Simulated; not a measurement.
**FrI (zincblende): a single-point run**

The task is a single-point run on FrI (zincblende). The structure is shown as the input types it.

Method: DFT r2SCAN, scalar-relativistic, plane waves, PAW.

2 further runs of the same task are left out: 1 that didn't finish, 1 set aside as unsound or not needed.

## (1) The structure to begin with

Symmetry: F-43m, No. 216, cubic system. Conventional cell: a = 8.894 Å, b = 8.894 Å, c = 8.894 Å, α = 90.00°, β = 90.00°, γ = 90.00°. Fr (site symmetry -43m) has 4 I at 3.85 Å as nearest neighbours. I (site symmetry -43m) is surrounded by 4 Fr at 3.85 Å.

Structure file:

```
Fr I
1.0
     0.00000    4.44707    4.44707
     4.44707    0.00000    4.44707
     4.44707    4.44707    0.00000
Fr I
1 1
Direct
  0.00000 0.00000 0.00000
  0.25000 0.25000 0.25000
```

## (2) Running it

File input.yaml:

```yaml
crystal:
  lattice:
    - [0.0, 4.4470726811, 4.4470726811]
    - [4.4470726811, 0.0, 4.4470726811]
    - [4.4470726811, 4.4470726811, 0.0]
  atoms:
    - { symbol: Fr, position: [0.0, 0.0, 0.0] }
    - { symbol: I, position: [0.25, 0.25, 0.25] }
basis:
  ecutwfc: 600
  ecutrho_ratio: 5
kpoints:
  mp_grid: { grid: [6, 6, 6] }
hamiltonian:
  xc: r2scan
scf:
  occupations: { method: gaussian, width: 0.05 }
  max_iter: 80
output:
  forces: true
  stress: true
magnetization:
  spin_polarized: true
  initial_magnetization: 1
```

The run is started by

```bash
dft run input.yaml --threads 2 --pin off --max-ram 3072MiB --backend cpu --events-out ev --progress --plain --runs-dir out
```

The log of the run, shortened:

```text
Warning: RAYON_NUM_THREADS=2 ignored (pool sized by the plan → 2); use --threads N
[...]
Pseudopotentials: kind: paw
Pseudopotential: Fr, paw, valence charge 19, recommended cutoff 480 eV (normal), Fr.paw
Pseudopotential: I, paw, valence charge 17, recommended cutoff 500 eV (meta_gga), I.paw
Functional definition: r2SCAN
[...]
Crystal: 2 atoms, lattice volume = 175.895 Å³
Basis set: ecut = 600 eV, 5961 PW (Γ), exchange–correlation on 240×240×240 points (64 copies of the dense FFT grid, shifted against one another)
Bands: 23, of which v1, the nominal top of the filled ones, is band 18 counted from 1 (17 counted from 0)
Symmetry: 24 space group operations
Space group: F-43m (ITA 216), of the structure as read, at distance tolerance 5.6e-5 Å
Magnetic group: BNS 216.74 (UNI 1576), of the structure as read, at distance tolerance 5.6e-5 Å
k-points: 16 of 216 (time reversal used)
[...]
Starting moments: Σ|m| = 1 μB on 2 of 2 sites
[...]
SCF iter   1: F=—  HF=-22257.525699 eV  |F-HF|=—  |Δ(HF+E_count)|=         —  Δρ=2.74e-2 (↑2.69e-2 ↓2.74e-2)  dr2=1.10e1  dr2_τ=4.63e-3  dr2_m=2.66e-1  M=1.000 μB ∫|m|=1.000 μB  β_m=1.00  ethr=3.10e-3  ⟨swp⟩=7.8  Hψ=4061  notcnv=0
[...]
spin=Collinear: Resta preconditioning applied to the charge; magnetization (m = ρ↑ − ρ↓) channel mixes plain (no charge-response kernel on spin).
[...]
spin-set hold released at iteration 7 (site moments contracting): the magnetisation degrees of freedom join the quasi-Newton model from the next iteration; the mixer history was flushed
[...]
SCF iter  16: F=-22255.553290 eV  HF=-22255.553290 eV  |F-HF|=1.35e-10  |Δ(HF+E_count)|=   1.46e-9  Δρ=1.66e-7 (↑1.66e-7 ↓1.58e-7)  dr2=2.93e-11  dr2_τ=6.90e-13  dr2_m=3.53e-11  M=0.000 μB ∫|m|=0.000 μB  ethr=1.37e-12  ⟨swp⟩=3.0  Hψ=1539  notcnv=0
[...]
WARN: the starting moments were not kept: the SCF closed with an absolute magnetisation of 7.8e-6 μB, where they sum to 1 μB in size (2 sites). That is at most 0.1 of that sum. Measured as dr2_m measures the in/out step, that magnetisation stands 4.1e-12 eV from none, at or under the [...]
this state was not tested for a lower state beside it, because the mixer in use, unlike msr1, does not test its closes by its own steps (another_mixer; see scf.mixing.algorithm and scf.lower_state_search)
SCF converged after 16 iterations
Magnetization: 0.0000 μB (18.0000 up, 18.0000 down)
Absolute magnetization: 0.0000 μB (∫|ρ↑−ρ↓|, with the PAW one-centre terms)
Spin contamination: 0.0000 ħ² per cell (⟨S²⟩ above its minimum at these occupations)
Per-site moments (μB) at R_I (Å): [(9.551354163352873e-7, 1.5886521396522042), (9.74052746702883e-7, 1.5886521396522042)]
Free energy (F): -22255.553290 eV
[...]
E sigma→0 (E₀):  -22255.553290 eV
Fermi energy:    2.031961 eV
[...]
--- Forces (eV/Å), atoms counted from 1 ---
  atom   1  Fr     0.00000000    -0.00000000     0.00000000
  atom   2  I     -0.00000000     0.00000000    -0.00000000
[...]
--- Stress (GPa, compression-positive) ---
        0.000258       0.000000      -0.000000
        0.000000       0.000258       0.000000
       -0.000000       0.000000       0.000258
  P = ⅓ Tr σ = 0.0003 GPa (0.003 kbar)
```

It took 75 s on 2 threads of an x86-64 CPU, shared host; peak memory 1.7 GiB.

## (3) A second look at the input

The program finished normally, with warnings (seeded moment not kept, stability check not made). Its log warns: «the starting moments were not kept: the SCF closed with an absolute magnetisation of 7.8e-6 μB, where they sum to 1 μB in size (2 sites) ...»

The suspect setting: magnetization.spin_polarized is true; magnetization.initial_magnetization is 1. What could go wrong: unrealistic starting moment. The run ends with a total moment of 0.00 μB. It still converged here, which does not make the setting sound.

To check: delete magnetization.spin_polarized and magnetization.initial_magnetization (the default then holds).

## (4) Second run, to compare

Other changes include scf.max_iter, output requests.

input.yaml, as its differences from that of step 2:

```diff
@@ -17,3 +17,2 @@
   occupations: { method: gaussian, width: 0.05 }
-  max_iter: 80
 output:
@@ -21,4 +20,2 @@
   stress: true
-magnetization:
-  spin_polarized: true
-  initial_magnetization: 1
+  eigenvalues: true
```

The run is started by

```bash
dft run input.yaml --threads 2 --pin off --max-ram 3072MiB --backend cpu --events-out ev --progress --plain --runs-dir out
```

From the output:

```text
[...]
Basis set: ecut = 600 eV, 5961 PW (Γ), exchange–correlation on 240×240×240 points (64 copies of the dense FFT grid, shifted against one another)
[...]
k-points: 16 of 216 (time reversal used)
[...]
SCF iter   1: F=—  HF=-22259.037219 eV  |F-HF|=—  |Δ(HF+E_count)|=         —  Δρ=4.52e-2  dr2=8.60e0  dr2_τ=1.05e-2  ethr=3.10e-3  ⟨swp⟩=7.9  Hψ=1955  notcnv=0
preconditioner: auto → Resta (q_TF=auto, 2.094 Å⁻¹)  ε∞=2.0  [insulator: Δε(μ)=1.830 eV  Ē_g=10.269 eV  σ=0.050 eV  W_gap=1.00  n_scr=26 (ndim 8)  ℏωp=10.5 eV  f_vac=0.371  D(μ)=0.00/eV (n_scr^D=0)  ε∞_Penn≈2.0]
SCF iter   2: F=—  HF=-22255.784597 eV  |F-HF|=—  |Δ(HF+E_count)|=    3.25e0  Δρ=1.20e-2  dr2=7.02e-1  dr2_τ=3.24e-3  ethr=3.10e-3  ⟨swp⟩=5.0  Hψ=1022  notcnv=0
[...]
SCF iter   7: F=—  HF=-22255.553288 eV  |F-HF|=—  |Δ(HF+E_count)|=   6.29e-5  Δρ=1.26e-5  dr2=4.11e-7  dr2_τ=6.45e-9  ethr=4.55e-8  ⟨swp⟩=2.5  Hψ=476  notcnv=0
SCF iter   8: F=-22255.553290 eV  HF=-22255.553290 eV  |F-HF|=1.76e-8  |Δ(HF+E_count)|=   1.70e-6  Δρ=2.80e-6  dr2=2.69e-8  dr2_τ=2.12e-10  ethr=2.78e-10  ⟨swp⟩=10.4  Hψ=2203  notcnv=0
[...]
SCF converged after 8 iterations
Free energy (F): -22255.553290 eV
[...]
E sigma→0 (E₀):  -22255.553290 eV
Fermi energy:    2.031935 eV
[...]
  P = ⅓ Tr σ = 0.0003 GPa (0.003 kbar)
[...]
```

Run time: 19 s. Hardware: 2 threads of an x86-64 CPU, shared host; peak memory 1.6 GiB.

| run | ending | energy change | pressure (GPa) | gap (eV) | force (eV/Å) | cycles | time |
| --- | --- | --- | --- | --- | --- | --- | --- |
| first try | converged | 0.0 meV/atom | 0.0 | 4.00 | 0.00 | 16 | 75 s |
| second try | converged | 0 | 0.0 | 4.00 | 0.00 | 8 | 19 s |

## (5) Outcome

```
                           quantity                                         value
                          first try                      converged, 16 SCF cycles
                 setting under test  spin_polarized true, initial_magnetization 1
                         second try                       converged, 8 SCF cycles
energy (zero set by the potentials)                                -22255.5533 eV
                           pressure                                      0.00 GPa
                    gap on the mesh                                       4.00 eV
                      largest force                                    0.000 eV/Å
```

**Reading.** Both runs end at the same energy: the doubtful setting did not spoil the result here, but it cost 16 cycles against 8. The gap of the reference lacks spin-orbit coupling, though the cell holds I and Fr.

These are semilocal Kohn-Sham gaps, which aren't the measured quantity. Such gaps usually fall short of the measured ones; spin-orbit coupling, left out here, narrows gaps with I, so the two errors partly cancel.
